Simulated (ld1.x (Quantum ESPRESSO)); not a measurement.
# Francium: generating and testing a TM potential

Do these settings give a usable potential? It is generated, then checked for transferability, scattering, ghosts and hardness.

Method: ld1.x (Quantum ESPRESSO) 7.5, PBE, scalar-relativistic.

### Step 1. Settings

The settings as typed:

* element: francium (Fr, Z = 87)
* type: norm-conserving Troullier–Martins (Kleinman–Bylander form)
* frozen core: [Rn]
* valence charge: 1
* reference configuration: 7s1 7p0
* partial waves: 7p (bound, empty): rc 3.60 bohr; 6d channel at 0.05 Ry: rc 3.80 bohr; 7s (bound): rc 3.70 bohr
* local potential: the s channel
* core correction: a·sin(br)/r model core inside 3.35 bohr

### Step 2. The generation run

The input, Fr.in:

```
 &input
   title='Fr', zed=87., rel=1, dft='PBE', iswitch=3,
   config='[Rn] 6d-2 7s1 7p0',
   nld=3, rlderiv=4.10, eminld=-2.0, emaxld=5.0, deld=0.02
 /
 &inputp
   pseudotype=2, tm=.true., lloc=0,
   nlcc=.true., rcore=3.35,
   file_pseudopw='Fr.UPF', file_wfcaegen='ae.wfc', file_wfcncgen='nc.wfc', file_beta='beta', file_chi='chi'
 /
3
7P  2  1   0.00   0.00  3.60  3.60  0.0
6D  3  2  -2.00   0.05  3.80  3.80  0.0
7S  1  0   1.00   0.00  3.70  3.70  0.0
 &test
   configts(1)='7s1 7p0'
 /
```

Run with:

```
ld1.x < Fr.in > Fr.out
```

Output in Fr.out (without the banner and most projector matrices):

```text
     Program LD1 v.7.5
     --------------------------- All-electron run ----------------------------

     Fr
     scalar relativistic calculation

     atomic number is 87.00
     dft =PBE   lsd =0 sic =0 latt =0  beta=0.20 tr2=1.0E-14
     Exchange-correlation= PBE
                           (   1   4   3   4   0   0   0)
     mesh =1287 r(mesh) = 100.39294 a.u. xmin = -7.00 dx = 0.01250
     1 Ry =  13.60569312 eV, c = 137.03599908

     n l     nl                  e(Ry)          e(Ha)          e(eV)
     1 0     1S 1( 2.00)     -7454.2557     -3727.1278   -101420.3152
     2 0     2S 1( 2.00)     -1363.6448      -681.8224    -18553.3321
     2 1     2P 1( 6.00)     -1152.1225      -576.0612    -15675.4247
     3 0     3S 1( 2.00)      -336.3703      -168.1851     -4576.5508
     3 1     3P 1( 6.00)      -276.7859      -138.3930     -3765.8646
     4 0     4S 1( 2.00)       -81.3830       -40.6915     -1107.2723
     4 1     4P 1( 6.00)       -61.8903       -30.9452      -842.0611
     3 2     3D 1(10.00)      -220.7715      -110.3858     -3003.7498
     5 0     5S 1( 2.00)       -16.3009        -8.1504      -221.7846
     5 1     5P 1( 6.00)       -10.5502        -5.2751      -143.5433
     4 2     4D 1(10.00)       -40.8189       -20.4095      -555.3701
     6 0     6S 1( 2.00)        -2.0914        -1.0457       -28.4553
     5 2     5D 1(10.00)        -4.2350        -2.1175       -57.6198
     4 3     4F 1(14.00)       -17.9464        -8.9732      -244.1736
     6 1     6P 1( 6.00)        -0.8972        -0.4486       -12.2075
     7 0     7S 1( 1.00)        -0.1594        -0.0797        -2.1693
     7 1     7P 1( 0.00)        -0.0445        -0.0223        -0.6055

     final scf error:  1.7E-15 reached in  26 iterations

     Etot =  -48517.208602 Ry,  -24258.604301 Ha, -660110.251428 eV

     Ekin =   55907.774861 Ry,   27953.887430 Ha,  760664.027947 eV
     Encl = -121919.753412 Ry,  -60959.876706 Ha,-1658802.750553 eV
     Eh   =   18350.519882 Ry,    9175.259941 Ha,  249671.542162 eV
     Exc  =    -855.749933 Ry,    -427.874967 Ha,  -11643.070984 eV

     normalization and overlap integrals

     s(1S/1S) =  1.000000  <r> =   0.0148  <r2> =    0.0003  r(max) =   0.0090
     s(2S/2S) =  1.000000  <r> =   0.0622  <r2> =    0.0046  r(max) =   0.0528
     s(2P/2P) =  1.000000  <r> =   0.0572  <r2> =    0.0040  r(max) =   0.0443
     s(3S/3S) =  1.000000  <r> =   0.1604  <r2> =    0.0295  r(max) =   0.1491
     s(3P/3P) =  1.000000  <r> =   0.1635  <r2> =    0.0310  r(max) =   0.1491
     s(4S/4S) =  1.000000  <r> =   0.3501  <r2> =    0.1382  r(max) =   0.3317
     s(4P/4P) =  1.000000  <r> =   0.3751  <r2> =    0.1597  r(max) =   0.3531
     s(3D/3D) =  1.000000  <r> =   0.1484  <r2> =    0.0258  r(max) =   0.1220
     s(5S/5S) =  1.000000  <r> =   0.7497  <r2> =    0.6284  r(max) =   0.7023
     s(5P/5P) =  1.000000  <r> =   0.8475  <r2> =    0.8070  r(max) =   0.7859
     s(4D/4D) =  1.000000  <r> =   0.3914  <r2> =    0.1764  r(max) =   0.3576
     s(6S/6S) =  1.000000  <r> =   1.7622  <r2> =    3.4830  r(max) =   1.5826
     s(5D/5D) =  1.000000  <r> =   1.0341  <r2> =    1.2213  r(max) =   0.9018
     s(4F/4F) =  1.000000  <r> =   0.3972  <r2> =    0.1863  r(max) =   0.3156
     s(6P/6P) =  1.000000  <r> =   2.2592  <r2> =    5.7989  r(max) =   1.9330
     s(7S/7S) =  1.000000  <r> =   5.5138  <r2> =   34.7146  r(max) =   4.5795
     s(7P/7P) =  1.000000  <r> =   8.5605  <r2> =   84.0923  r(max) =   7.0048

     ------------------------ End of All-electron run ------------------------

     --------------------- Generating NC pseudopotential ---------------------

      Generating local pot.: lloc=0, matching radius rcloc =   3.7000

      Computing core charge for nlcc:

       r > 3.35 : true rho core
       r < 3.35 : rho core = a sin(br)/r    a=   0.69  b=   0.81

      Integrated core pseudo-charge :   3.64

      Wfc   7P  rcut= 3.611  Using Troullier-Martins method

      Wfc   6D  rcut= 3.797  Using Troullier-Martins method

     ------------------- End of pseudopotential generation -------------------

     [... the all-electron block is printed once more ...]


     Computing logarithmic derivative in   4.11797
     Computing logarithmic derivative in   4.11797
     Computing the partial wave expansion
       no projector for channel:   0
     R is outside the sphere for l=    1 j= 0.00
     R is outside the sphere for l=    2 j= 0.00

     ---------------------- Testing the pseudopotential ----------------------

     Fr
     scalar relativistic calculation

     atomic number is 87.00   valence charge is  1.00
     dft =PBE   lsd =0 sic =0 latt =0  beta=0.20 tr2=1.0E-14
     mesh =1287 r(mesh) = 100.39294 xmin = -7.00 dx = 0.01250

     n l     nl             e AE (Ry)        e PS (Ry)    De AE-PS (Ry)
     1 0     7S   1( 1.00)       -0.15944       -0.15944        0.00000
     2 1     7P   1( 0.00)       -0.04450       -0.04450       -0.00000

     eps = 6.1E-15  iter =  6

     Etot =  -48517.208602 Ry,  -24258.604301 Ha, -660110.251428 eV
     Etotps =    -2.016355 Ry,      -1.008177 Ha,     -27.433903 eV

     Ekin =       0.088514 Ry,       0.044257 Ha,       1.204288 eV
     Encl =      -0.314650 Ry,      -0.157325 Ha,      -4.281032 eV
     Ehrt =       0.163509 Ry,       0.081754 Ha,       2.224653 eV
     Ecxc =      -1.953727 Ry,      -0.976864 Ha,     -26.581812 eV
     (Ecc =      -1.717622 Ry,      -0.858811 Ha,     -23.369439 eV)

     ---------------------- End of pseudopotential test ----------------------
```

Run time: 0.98 s. Hardware: 1 thread of Neoverse-V1, shared host. (Generation and the later configuration tests together.)

Partial waves on a coarse radial grid (AE all-electron, PS pseudo):

```tsv
r (bohr)	7s AE	7s PS	7p AE	7p PS
0.190	-0.0204	0.0113	-0.0061	0.0198
0.380	-0.0137	0.0228	-0.0257	0.0693
0.570	0.1300	0.0344	0.0666	0.1241
0.760	0.0708	0.0463	0.0717	0.1580
0.950	-0.0644	0.0587	0.0153	0.1586
1.140	-0.1689	0.0718	-0.0515	0.1326
1.330	-0.2129	0.0857	-0.1032	0.0965
1.520	-0.2035	0.1009	-0.1331	0.0645
1.710	-0.1572	0.1179	-0.1428	0.0421
1.900	-0.0896	0.1371	-0.1363	0.0287
2.090	-0.0126	0.1594	-0.1181	0.0216
2.280	0.0657	0.1853	-0.0919	0.0190
2.470	0.1401	0.2152	-0.0608	0.0200
2.660	0.2076	0.2491	-0.0272	0.0249
2.850	0.2669	0.2861	0.0075	0.0351
3.040	0.3175	0.3243	0.0420	0.0526
3.230	0.3597	0.3613	0.0755	0.0777
3.420	0.3940	0.3942	0.1077	0.1078
3.610	0.4212	0.4212	0.1381	0.1381
3.800	0.4420	0.4420	0.1665	0.1665
3.990	0.4571	0.4571	0.1930	0.1930
4.180	0.4673	0.4673	0.2175	0.2175
4.370	0.4732	0.4732	0.2400	0.2400
4.560	0.4754	0.4754	0.2606	0.2606
4.750	0.4746	0.4746	0.2793	0.2793
4.940	0.4710	0.4710	0.2961	0.2961
```

### Step 3. Testing the new file in other configurations

The input, Fr.test.in:

```
 &input
   title='Fr', zed=87., rel=1, dft='PBE', iswitch=2,
   config='[Rn] 6d-2 7s1 7p0'
 /
 &test
   file_pseudo='Fr.UPF', nconf=3,
   configts(1)='7s1 7p0',
   configts(2)='7s0.5 7p0',
   configts(3)='7s0 7p1'
 /
```

Run with:

```
ld1.x < Fr.test.in > Fr.test.out
```

Fr.test.out, the pseudopotential blocks (excerpt; [...] marks lines left out):

```text
     ---------------------- Testing the pseudopotential ----------------------

     Fr
     scalar relativistic calculation

     atomic number is 87.00   valence charge is  1.00
     dft =PBE   lsd =0 sic =0 latt =0  beta=0.20 tr2=1.0E-14
     mesh =1287 r(mesh) = 100.39294 xmin = -7.00 dx = 0.01250

     n l     nl             e AE (Ry)        e PS (Ry)    De AE-PS (Ry)
     1 0     7S   1( 1.00)       -0.15944       -0.15944        0.00000
     2 1     7P   1( 0.00)       -0.04450       -0.04450       -0.00000

     eps = 6.1E-15  iter =  6

     Etot =  -48517.208602 Ry,  -24258.604301 Ha, -660110.251427 eV
     Etotps =    -2.016355 Ry,      -1.008177 Ha,     -27.433903 eV

     Ekin =       0.088514 Ry,       0.044257 Ha,       1.204288 eV
     Encl =      -0.314650 Ry,      -0.157325 Ha,      -4.281032 eV
     Ehrt =       0.163509 Ry,       0.081754 Ha,       2.224653 eV
     Ecxc =      -1.953727 Ry,      -0.976864 Ha,     -26.581812 eV
     (Ecc =      -1.717622 Ry,      -0.858811 Ha,     -23.369439 eV)

     ---------------------- End of pseudopotential test ----------------------

     ---------------------- Testing the pseudopotential ----------------------

     Fr
     [...]
     n l     nl             e AE (Ry)        e PS (Ry)    De AE-PS (Ry)
     1 0     7S   1( 0.50)       -0.29443       -0.29599        0.00156
     2 1     7P   1( 0.00)       -0.14746       -0.14814        0.00068

     eps = 3.8E-16  iter =  5

     Etot =  -48517.095869 Ry,  -24258.547934 Ha, -660108.717608 eV
     Etotps =    -1.903319 Ry,      -0.951659 Ha,     -25.895970 eV
     dEtot_ae =       0.112734 Ry
     dEtot_ps =       0.113036 Ry,   Delta E=      -0.000302 Ry

     [...]
     ---------------------- End of pseudopotential test ----------------------

     ---------------------- Testing the pseudopotential ----------------------

     Fr
     [...]
     n l     nl             e AE (Ry)        e PS (Ry)    De AE-PS (Ry)
     1 0     7S   1( 0.00)       -0.21564       -0.21742        0.00178
     2 1     7P   1( 1.00)       -0.09354       -0.09364        0.00011

     eps = 2.7E-15  iter =  9

     Etot =  -48517.090508 Ry,  -24258.545254 Ha, -660108.644679 eV
     Etotps =    -1.897393 Ry,      -0.948697 Ha,     -25.815348 eV
     dEtot_ae =       0.118094 Ry
     dEtot_ps =       0.118962 Ry,   Delta E=      -0.000868 Ry

     [...]
     ---------------------- End of pseudopotential test ----------------------
```

Excitation and ionisation energies from 7s1 7p0, with the error of the potential.

| valence configuration | charge | ΔE all-electron (eV) | error AE − PS (meV) |
| --- | --- | --- | --- |
| 7s0.5 7p0 | +0.5 | 1.534 | -4.1 |
| 7s0 7p1 | 0 | 1.607 | -12 |

### Step 4. Logarithmic derivatives

Taken from the files of the generation run. The phase is arctan(r·u′/u) with u = r·R, unwrapped, with energies in Ry. A pole is an energy at which the radial function vanishes at the test radius. The pseudo phase is shifted by a multiple of π to meet the all-electron one at the reference energy. Levels narrower than the energy grid can be missing from the poles. The last column is the largest difference on the grid between −1 and +1 Ry.

| channel | radius (bohr) | reference (Ry) | poles AE | poles PS | window around the reference with phases within 0.05 rad (Ry) | largest difference near zero (rad) |
| --- | --- | --- | --- | --- | --- | --- |
| s | 4.12 | -0.16 | 1.09 | 0.78, 2.33 | -2.0 to 0.5 | 0.097 |
| p | 4.12 | -0.04 | -0.81, 2.05 | -0.99, 1.37, 4.81 | -0.7 to 0.3 | 0.414 |
| d | 4.12 | 0.05 | 0.61, 3.66 | 0.64, 4.55 | below 1.2 | 0.022 |

Phases (rad) along the scan:

```tsv
E (Ry)	p AE	p PS	d AE	d PS
-2.00	1.377	1.372	1.396	1.396
-1.52	1.327	1.301	1.368	1.369
-1.04	0.942	-1.468	1.321	1.322
-0.56	-1.751	-1.775	1.210	1.213
-0.08	-1.925	-1.925	0.508	0.511
0.40	-2.482	-2.614	-1.438	-1.431
0.88	-4.207	-4.438	-1.671	-1.649
1.36	-4.567	-4.710	-1.864	-1.784
1.84	-4.680	-4.859	-2.764	-2.056
2.32	-4.748	-5.193	-4.363	-3.515
2.80	-4.812	-7.176	-4.587	-4.396
3.28	-4.912	-7.649	-4.670	-4.569
3.76	-5.231	-7.758	-4.723	-4.643
4.24	-7.161	-7.811	-4.769	-4.689
4.72	-7.643	-7.848	-4.827	-4.725
```

### Step 5. Cutoff and ghost test in a Bessel basis

A separate test, outside the generator: the pseudo-atom's Hamiltonian at the reference potential is diagonalised in spherical Bessel functions j_l(qr) that vanish at 20 bohr, with q² up to the cutoff.

All-electron valence levels (Ry): 7p -0.0445, 7s -0.1594. The lowest levels of each channel (Ry) by cutoff; the last column sums, over occupied levels, occupation times the distance from the level at 400 Ry. A positive value at high cutoff is not a bound level.

```tsv
cutoff (Ry)	p #1	p #2	d #1	s #1	f #1	Σ f·Δε (mRy)
6	-0.0930	0.0341	-0.0148	-0.1591	0.0780	0.4
8	-0.0966	0.0326	-0.0152	-0.1592	0.0780	0.3
10	-0.1051	0.0293	-0.0152	-0.1593	0.0780	0.1
400	-1.0780	-0.0435	-0.0152	-0.1594	0.0780	0.0
```

The sum stays within 10 mRy from 6 Ry or less and within 1 mRy from 6 Ry or less. The sum leaves out empty levels, which can need more. Ghost test: ghost state, bound below the all-electron valence or empty levels of the same l: p at -14.7 eV.

### Step 6. Outcome

| quantity | value |
| --- | --- |
| cutoffs for 10 and 1 mRy, occupied levels | 6 Ry or less and 6 Ry or less |
| bound ghosts | p at -14.67 eV |
| largest test error (AE − PS) | -12 meV, for 7s0 7p1 |
| largest phase difference near zero energy, channels read | 0.414 rad |

What this shows: A bound ghost (p) makes it unfit for use: electrons can fall into a state that the atom doesn't have. The worst unpolarised test, 7s0 7p1, is off by 12 meV on 1.6 eV; by total energies transferability rates as good. Atomic tests can pass in spite of a ghost, since they solve only for the levels asked. By its cutoff, 6 Ry or less for the looser tolerance, it is soft on the atom at that tolerance. That counts occupied waves only; other projectors can need more. 
